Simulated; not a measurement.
**YbNi2B2C (I4/mmm): magnetic orders compared**

Program: an electronic-structure code. Level of theory: DFT PBE+U (U_eff = 6 eV on Yb 4f), scalar-relativistic, plane waves, PAW. These are calculated values, not measurements.

### 1 Starting point

The structure is tetragonal, space group I4/mmm (No. 139). The conventional cell has a = 3.599 Å, b = 3.599 Å, c = 10.256 Å, α = 90.00°, β = 90.00°, γ = 90.00°. Yb (site symmetry 4/mmm) is surrounded by 4 C at 2.55 Å. Ni (site symmetry -4m2) has 4 B at 2.10 Å as nearest neighbours. B (site symmetry 4mm) is surrounded by 1 C at 1.48 Å and 4 Ni at 2.10 Å. Around C (site symmetry 4/mmm) lie 2 B at 1.48 Å.

Structure file:

```
CELL_PARAMETERS angstrom
-1.79963 1.79963 5.12777
1.79963 -1.79963 5.12777
1.79963 1.79963 -5.12777
ATOMIC_POSITIONS crystal
Yb 0.50000 0.50000 0.00000
Ni 0.75000 0.25000 0.50000
Ni 0.25000 0.75000 0.50000
B 0.14436 0.14436 0.00000
B 0.85564 0.85564 0.00000
C 0.00000 0.00000 0.00000
```

An earlier run at PBE+U (U_eff = 6 eV on Yb 4f) left this cell at 11.071 Å³/atom and -0.03 GPa (6×6×6 mesh).

### 2 Coarse mesh, to find the state of the open shells

File input.yaml:

```yaml
crystal:
  lattice:
    - [-1.7996304984, 1.7996304984, 5.1277749907]
    - [1.7996304984, -1.7996304984, 5.1277749907]
    - [1.7996304984, 1.7996304984, -5.1277749907]
  atoms:
    - { symbol: Yb, position: [0.5, 0.5, 0.0] }
    - { symbol: Ni, position: [0.75, 0.25, 0.5], spin: 0.8 }
    - { symbol: Ni, position: [0.25, 0.75, 0.5], spin: -0.8 }
    - { symbol: B, position: [0.1443630271, 0.1443630271, 0.0] }
    - { symbol: B, position: [0.8556369729, 0.8556369729, 0.0] }
    - { symbol: C, position: [0.0, 0.0, 0.0] }
basis:
  ecutwfc: 300
  ecutrho_ratio: 4
kpoints:
  mp_grid: { grid: [5, 5, 5] }
hamiltonian:
  xc: pbe
  hubbard: { sites: [{ species: Yb, l: f, u_eff: 6.0 }] }
scf:
  occupations: { method: gaussian, width: 0.05 }
output:
  forces: true
  stress: true
  eigenvalues: true
  populations: true
  hubbard: { sites: [{ species: Yb, l: f }] }
magnetization:
  spin_polarized: true
```

The run is started by

```console
$ dft run input.yaml --threads 2 --pin off --max-ram 5120MiB --backend cpu --events-out ev --progress --plain --runs-dir out
```

Q: Estimate wall time and peak memory on 2 threads of Intel Xeon at 2.50GHz (Skylake/Cascade Lake), shared host.

About 59 s, with a peak of 0.49 GiB.
